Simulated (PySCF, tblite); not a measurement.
# C6H8BrFSi: geometry, infrared bands and NMR shifts

What infrared bands and NMR shifts should C6H8BrFSi (`C#C[C@](F)(Br)CC(=C)[SiH3]`) show?

Programs: tblite 0.8.0 and PySCF 2.14.0, with density-fitted response routines of our own. Each step states its level of theory. These are calculated values for one molecule in the gas phase, unless marked as measured. Atoms are numbered from 0 throughout.

## Step 1: Starting geometry

17 atoms, charge 0, multiplicity 1; geometry from: force field or distance geometry start.

Bonds of the start (Å): C0–C1 1.20, C1–C2 1.47, C2–F3 1.35, C2–Br4 1.96, C2–C5 1.56, C5–C6 1.53, C6–C7 1.34, C6–Si8 1.88, C0–H9 1.06, C5–H10 1.10, C5–H11 1.10, C7–H12 1.10, C7–H13 1.09, Si8–H14 1.47, Si8–H15 1.49, Si8–H16 1.49.

## Step 2: Relaxing the molecule with GFN2-xTB

What the job is given:

```
{"job": {"kind": "relax", "xc": "GFN2-xTB", "basis": "xTB"}, "charge": 0, "multiplicity": 1}
C      2.382800     1.537200     1.161800
C      1.927200     0.480100     0.812400
C      1.396500    -0.830300     0.416500
F      0.771700    -1.388700     1.476600
Br     2.871100    -2.005700    -0.110100
C      0.394000    -0.736400    -0.771200
C     -0.829100     0.153100    -0.570800
C     -0.970000     1.320500    -1.220600
Si    -2.140900    -0.504300     0.598000
H      2.761000     2.481400     1.475000
H      0.048500    -1.747600    -1.030500
H      0.936600    -0.384200    -1.656600
H     -1.858700     1.949200    -1.094200
H     -0.212100     1.681100    -1.913200
H     -2.097500    -1.974800     0.605400
H     -3.484000    -0.056500     0.135800
H     -1.904200     0.037800     1.961500
```

Started as:

```sh
$ OMP_NUM_THREADS=1 python probes_run.py task.json out
```

The driver reads the jobs from task.json and runs them one after another.

Log:

```text
step      E/eV     max force
  0    -744.41344    1.613
  1    -744.47976    0.961
  2    -744.51706    1.079
  3    -744.51873    1.841
  4    -744.53605    0.411
  5    -744.54016    0.221
  6    -744.54476    0.239
  7    -744.54892    0.262
  8    -744.55165    0.147
  9    -744.55311    0.141
 10    -744.55441    0.119
 11    -744.55636    0.212
 12    -744.55881    0.228
 13    -744.56104    0.151
 14    -744.56256    0.089
 15    -744.56365    0.112
 16    -744.56467    0.120
 17    -744.56556    0.086
 18    -744.56622    0.052
 19    -744.56675    0.057
 20    -744.56735    0.076
 21    -744.56805    0.071
 22    -744.56867    0.050
 23    -744.56909    0.044
 24    -744.56938    0.043
 25    -744.56967    0.048
 26    -744.57003    0.051
 27    -744.57043    0.049
 28    -744.57088    0.051
 29    -744.57138    0.053
 30    -744.57190    0.060
 31    -744.57229    0.044
 32    -744.57254    0.045
 33    -744.57274    0.045
 34    -744.57300    0.045
 35    -744.57332    0.052
 36    -744.57360    0.038
 37    -744.57377    0.029
 38    -744.57390    0.024
 39    -744.57404    0.035
 40    -744.57418    0.039
 41    -744.57430    0.027
 42    -744.57439    0.024
 43    -744.57449    0.023
 44    -744.57460    0.029
 45    -744.57469    0.024
 46    -744.57476    0.023
 47    -744.57483    0.026
 48    -744.57492    0.026
 49    -744.57502    0.033
 50    -744.57512    0.026
 51    -744.57519    0.017
 52    -744.57525    0.020
 53    -744.57532    0.022
 54    -744.57539    0.022
 55    -744.57545    0.018
 56    -744.57550    0.020
 57    -744.57557    0.025
 58    -744.57565    0.024
 59    -744.57575    0.025
 60    -744.57583    0.019
 61    -744.57590    0.022
 62    -744.57598    0.029
 63    -744.57607    0.027
 64    -744.57617    0.027
 65    -744.57626    0.023
 66    -744.57633    0.024
 67    -744.57640    0.024
 68    -744.57650    0.029
 69    -744.57661    0.027
 70    -744.57671    0.023
 71    -744.57677    0.017
 72    -744.57683    0.026
 73    -744.57690    0.031
 74    -744.57699    0.027
 75    -744.57707    0.017
 76    -744.57710    0.011
 77    -744.57712    0.009
```

Along the way: (not every step is listed)

```tsv
step	energy from step 0 (eV)	largest force (eV/Å)
0	0.0000	1.6135
1	-0.0663	0.9613
2	-0.1036	1.0789
3	-0.1053	1.8405
4	-0.1226	0.4109
5	-0.1267	0.2214
6	-0.1313	0.2387
7	-0.1355	0.2617
8	-0.1382	0.1467
14	-0.1491	0.0892
20	-0.1539	0.0760
26	-0.1566	0.0505
32	-0.1591	0.0452
38	-0.1605	0.0242
44	-0.1612	0.0289
50	-0.1617	0.0261
56	-0.1621	0.0197
62	-0.1625	0.0286
68	-0.1631	0.0287
72	-0.1634	0.0259
73	-0.1635	0.0313
74	-0.1635	0.0268
75	-0.1636	0.0169
76	-0.1637	0.0114
77	-0.1637	0.0087
```

Close pairs (by a distance rule), those that changed most:

```tsv
bond	before (Å)	after (Å)	change (Å)
C2–Br4	1.958	2.013	+0.056
C2–C5	1.557	1.522	-0.035
Si8–H15	1.489	1.463	-0.026
C1–C2	1.468	1.442	-0.026
Si8–H16	1.486	1.462	-0.024
C6–Si8	1.876	1.896	+0.020
C7–H12	1.096	1.077	-0.019
C5–C6	1.526	1.506	-0.019
```

The final coordinates are the input of the step that follows.

## Step 3: Infrared spectrum with GFN2-xTB

What the job is given:

```
{"job": {"kind": "ir", "xc": "GFN2-xTB", "basis": "xTB"}, "charge": 0, "multiplicity": 1}
C      2.196945     1.566932     1.091394
C      1.769325     0.494860     0.774172
C      1.298294    -0.810920     0.384532
F      0.675019    -1.436027     1.424228
Br     2.910004    -1.948370    -0.018822
C      0.395102    -0.776401    -0.840459
C     -0.789664     0.116421    -0.578741
C     -0.865693     1.300947    -1.168842
Si    -2.103794    -0.495951     0.643121
H      2.557662     2.514381     1.361282
H      0.065824    -1.797326    -1.049967
H      0.981449    -0.410926    -1.687598
H     -1.701666     1.958225    -0.999958
H     -0.109827     1.664852    -1.850165
H     -2.165487    -1.954529     0.549079
H     -3.380157     0.099343     0.247548
H     -1.740334    -0.073482     1.995029
```

Log:

```text
mode    cm-1     km/mol
  1      24.1      0.18
  2      59.0      1.48
  3      90.5      0.23
  4     121.0      0.17
  5     128.4      0.30
  6     156.4      0.59
  7     167.2      0.31
  8     269.0     13.18
  9     279.8      3.78
 10     328.3      2.83
 11     344.3      1.77
 12     389.4      2.33
 13     403.9      5.59
 14     501.7      1.21
 15     556.4     43.59
 16     561.6     65.02
 17     613.5     25.47
 18     644.5     13.08
 19     669.4     17.27
 20     682.7     11.25
 21     756.8     77.74
 22     769.9    168.01
 23     786.5    154.54
 24     795.9    409.43
 25     810.0     71.34
 26     915.1     25.54
 27     921.4     19.24
 28     970.8      7.30
 29    1054.6     93.47
 30    1112.8     25.31
 31    1195.2     18.52
 32    1237.7     13.05
 33    1286.0     18.30
 34    1420.5      1.80
 35    1456.5      3.01
 36    1679.8      4.30
 37    2271.1    244.71
 38    2272.4    369.23
 39    2274.4      9.62
 40    2277.7    235.62
 41    2970.7     21.51
 42    2975.0     21.21
 43    3062.3     41.41
 44    3116.5     34.51
 45    3397.1     14.87
```

The strongest bands and the atoms that carry them (share of the mass-weighted mode):

```tsv
cm⁻¹	km/mol	atoms
757	77.7	C2 22 %, H12 19 %, H13 16 %, C5 12 %
770	168.0	H14 56 %, H16 28 %
786	154.5	H15 44 %, H16 32 %, H14 19 %
796	409.4	H15 34 %, H16 34 %, H14 22 %
1055	93.5	C2 34 %, H10 28 %, C5 10 %
2271	244.7	H15 68 %, H14 30 %
2272	369.2	H14 66 %, H15 27 %
2278	235.6	H16 93 %
```

## Step 4: Shielding tensors: PBE0/pcSseg-1

Settings changed since step 3:

```diff
@@ -1,2 +1,2 @@
-{"job": {"kind": "ir", "xc": "GFN2-xTB", "basis": "xTB"}, "charge": 0, "multiplicity": 1}
+{"job": {"kind": "nmr", "xc": "PBE0", "basis": "pcSseg-1"}, "charge": 0, "multiplicity": 1}
 C      2.196945     1.566932     1.091394
```

With the program's defaults for keys left out, this is: GIAO PBE0/pcSseg-1 NMR shielding, non-relativistic, gas phase.

Log:

```text
coarse grid: 69904 points
cycle   1  E = -3195.6044428448  dE = -1.224e-01  |g| = 9.404e-01  |ddm| = 4.068e+00
cycle   2  E = -3195.5078721790  dE =  9.657e-02  |g| = 1.047e+00  |ddm| = 1.475e+00
cycle   3  E = -3195.6829711821  dE = -1.751e-01  |g| = 3.349e-01  |ddm| = 1.045e+00
cycle   4  E = -3195.7013714414  dE = -1.840e-02  |g| = 1.583e-01  |ddm| = 3.631e-01
cycle   5  E = -3195.7072336843  dE = -5.862e-03  |g| = 3.425e-02  |ddm| = 1.289e-01
cycle   6  E = -3195.7074371293  dE = -2.034e-04  |g| = 7.646e-03  |ddm| = 2.980e-02
cycle   7  E = -3195.7074509103  dE = -1.378e-05  |g| = 1.502e-03  |ddm| = 1.037e-02
cycle   8  E = -3195.7074513398  dE = -4.295e-07  |g| = 4.846e-04  |ddm| = 2.226e-03
final grid: 146832 points
cycle   9  E = -3195.7073669868  dE = -3.127e-08  |g| = 6.374e-04  |ddm| = 2.572e-03
cycle  10  E = -3195.7073669034  dE =  8.337e-08  |g| = 8.913e-04  |ddm| = 1.676e-03
cycle  11  E = -3195.7073670806  dE = -1.772e-07  |g| = 1.250e-04  |ddm| = 9.165e-04
cycle  12  E = -3195.7073670842  dE = -3.603e-09  |g| = 3.055e-05  |ddm| = 1.089e-04
cycle  13  E = -3195.7073670844  dE = -2.174e-10  |g| = 6.134e-06  |ddm| = 3.160e-05
converged SCF energy = -3195.7073670844

GIAO shielding tensors (ppm)
atom      isotropic    diamagn.    paramagn.     s11        s22        s33       span
  0 C       92.293     257.258    -164.965     34.443     44.238    198.200    163.757
  1 C      104.002     262.278    -158.277     -4.020     10.653    305.372    309.392
  2 C       73.749     228.176    -154.427     41.408     78.778    101.060     59.652
  3 F      279.724     475.114    -195.390    219.828    280.330    339.013    119.185
  4 Br    1502.433    3121.721   -1619.288    550.744   1022.034   2934.520   2383.775
  5 C      124.420     247.693    -123.273    101.539    121.931    149.788     48.249
  6 C       40.637     260.708    -220.071    -74.480     22.568    173.822    248.303
  7 C       42.660     252.721    -210.062    -74.147     55.551    146.575    220.722
  8 Si     417.365     880.149    -462.783    374.338    419.316    458.442     84.104
  9 H       28.753      33.768      -5.015     24.403     25.004     36.850     12.447
 10 H       27.974      29.912      -1.938     24.495     29.286     30.142      5.647
 11 H       28.738      30.074      -1.336     24.265     30.040     31.907      7.642
 12 H       25.617      30.734      -5.117     22.545     24.431     29.875      7.330
 13 H       25.399      31.245      -5.846     20.813     25.212     30.174      9.361
 14 H       27.656      28.872      -1.216     23.864     27.433     31.671      7.808
 15 H       27.617      28.864      -1.247     23.983     25.851     33.018      9.034
 16 H       27.409      28.941      -1.531     23.915     26.998     31.315      7.400
```

It took 68 s on 1 thread of Arm Neoverse V1, shared host; peak memory 1.1 GiB.

The references, computed at this level on geometries of the same kind, shield at (ppm): ¹H TMS 31.72, ¹³C TMS 186.9, ²⁹Si TMS 349.2, ¹⁹F CFCl3 170.9, ⁷⁹Br HBr 2622. Their shielding less the atom's gives the shift. The references are single molecules in the gas phase, so shifts against H2O, NH3, PH3, H3PO4 or CFCl3 are not on the usual liquid scales and can be off by tens of ppm. Atoms listed in one row are averaged.

```tsv
atoms	environment	σ (ppm)	δ (ppm)	δ scaled to CDCl3
C6	fully substituted alkene carbon	40.6	146.3	140.9
C7	terminal =CH2 carbon	42.7	144.3	138.9
C2	propargylic fully substituted sp3 carbon bonded to Br and F	73.7	113.2	93.7
C0	terminal alkyne carbon	92.3	94.6	90.4
C1	alkyne carbon	104.0	82.9	79.0
C5	allylic sp3 CH2	124.4	62.5	59.1
H13	hydrogen on a terminal =CH2 carbon	25.40	6.32	6.06
H12	hydrogen on a terminal =CH2 carbon	25.62	6.10	5.86
H14, H15, H16	hydrogen on a silicon bonded to C	27.56	4.16	–
H10	hydrogen on an allylic sp3 CH2	27.97	3.74	3.63
H11	hydrogen on an allylic sp3 CH2	28.74	2.98	2.91
H9	hydrogen on a terminal alkyne carbon	28.75	2.96	2.90
F3	fluorine on an sp3 carbon	279.7	-108.8	–
Br4	bromine bonded to C	1502	1120	–
Si8	silicon bonded to C, 3 H	417.4	-68.2	–
```

The scaled column applies a straight-line fit of computed shieldings to shifts measured in CDCl3, with any fitted terms for Cl, Br or S neighbours, and one for carbons that bear F (root-mean-square error 0.16 ppm for H, 1.9 ppm for C).

The run also stored atomic charges by several schemes (e):

```tsv
atoms	Mulliken	IAO	Hirshfeld	ESP fit
C0	-0.31	-0.18	-0.07	-0.37
C1	0.47	-0.05	-0.06	0.22
C2	-0.07	0.29	0.14	-0.25
F3	-0.26	-0.27	-0.06	-0.01
Br4	-0.08	-0.07	-0.06	-0.01
C5	-0.04	-0.26	-0.09	-0.53
C6	-0.58	-0.26	-0.09	0.15
C7	-0.04	-0.28	-0.08	-0.48
Si8	0.58	0.59	0.29	0.30
```

Mayer bond orders: C0–C1 2.46, C1–C2 0.76, C2–F3 0.90, C2–Br4 1.08, C2–C5 1.00, C5–C6 1.02, C6–C7 1.97, C6–Si8 0.84.

Orbitals, density, ELF and potential are computed afterwards from the orbital file.

Frontier orbitals at PBE0/pcSseg-1, with the share of their density that lies nearest to each atom:

```tsv
orbital	energy (eV)	lies on
HOMO	-7.89	C6, C7 about 24 % each; Br4 22 %; C0, C1 about 6 % each
LUMO	-1.52	Br4 31 %; C2 23 %; C0 10 %
```

ELF in a plane through or near 4 of the atoms.

Values, 10 rows by 14 columns:
```
0.00 0.00 0.00 0.00 0.00 0.00 0.00 0.00 0.00 0.00 0.00 0.00 0.00 0.00
0.00 0.00 0.01 0.21 0.32 0.04 0.00 0.00 0.00 0.00 0.00 0.00 0.00 0.00
0.00 0.00 0.34 0.74 0.70 0.03 0.42 0.16 0.03 0.98 0.97 0.11 0.00 0.00
0.00 0.00 0.44 0.68 0.35 0.25 0.74 0.60 0.13 1.00 1.00 0.21 0.00 0.00
0.00 0.00 0.00 0.03 0.31 0.77 0.31 0.03 0.27 0.66 0.24 0.52 0.10 0.00
0.00 0.00 0.14 0.65 0.70 0.15 0.19 0.28 0.75 0.10 0.99 1.00 0.87 0.00
0.00 0.00 0.11 0.60 0.42 0.80 0.07 0.40 0.12 0.03 0.71 0.99 0.27 0.00
0.00 0.00 0.02 0.66 0.53 0.26 0.01 0.14 0.23 0.29 0.00 0.00 0.00 0.00
0.00 0.00 0.00 0.01 0.01 0.00 0.00 0.00 0.02 0.02 0.00 0.00 0.00 0.00
0.00 0.00 0.00 0.00 0.00 0.00 0.00 0.00 0.00 0.00 0.00 0.00 0.00 0.00
```
The map spans 11.8 Å across and 9.7 Å up, centred on the molecule. Atoms in the plane (x, y in Å): C1 (-1.9, -0.2), Si8 (2.1, 0.4), H14 (2.3, 1.8), H15 (3.3, -0.4).

On the surface of density 0.002 e/bohr³ the electrostatic potential runs from -0.75 V near F3 to 1.71 V near H9.

## Step 5: What came out

```
                                                              quantity                                      value
                             strongest single infrared mode (GFN2-xTB)                       796 cm⁻¹, 409 km/mol
                                          zero-point energy (GFN2-xTB)                              69.7 kcal/mol
                                ¹³C shifts against TMS (PBE0/pcSseg-1)  146.3, 144.3, 113.2, 94.6, 82.9, 62.5 ppm
¹H shifts against TMS (PBE0/pcSseg-1, means over atoms taken as alike)     6.32, 6.10, 4.16, 3.74, 2.98, 2.96 ppm
                              ¹⁹F shifts against CFCl3 (PBE0/pcSseg-1)                                 -108.8 ppm
                               ⁷⁹Br shifts against HBr (PBE0/pcSseg-1)                                   1120 ppm
                               ²⁹Si shifts against TMS (PBE0/pcSseg-1)                                  -68.2 ppm
                                 surface potential, least and greatest                         -0.75 V and 1.71 V
```

**Reading.** Relaxing lowered the energy by 0.164 eV in 77 steps; the close pair that moved most is C2–Br4, from 1.958 to 2.013 Å. All 45 modes are real, so the xTB geometry is a minimum. The strongest single mode, at 796 cm⁻¹, is carried by H15, H16, H14. Unscaled tight-binding wavenumbers are off by several per cent, some by more. Its intensities can rank the bands wrongly. C2 stands next to heavy halogen, whose spin-orbit shielding this run leaves out, so the computed shift lies too far downfield, most of all for carbon beside Br or I. The most deshielded carbon is C6 (fully substituted alkene carbon), at 146.3 ppm: an sp2 carbon of a C=C bond. At PBE0/pcSseg-1: The largest span, 2384 ppm, is at Br4, where the paramagnetic term is -1619 ppm. By nearest atom (PBE0/pcSseg-1), the HOMO sits on C6, C7 about 24 % each; Br4 22 % and the LUMO on Br4 31 %; C2 23 %. Spin-orbit coupling is left out, which matters for shieldings and couplings at and beside the heavy atoms.
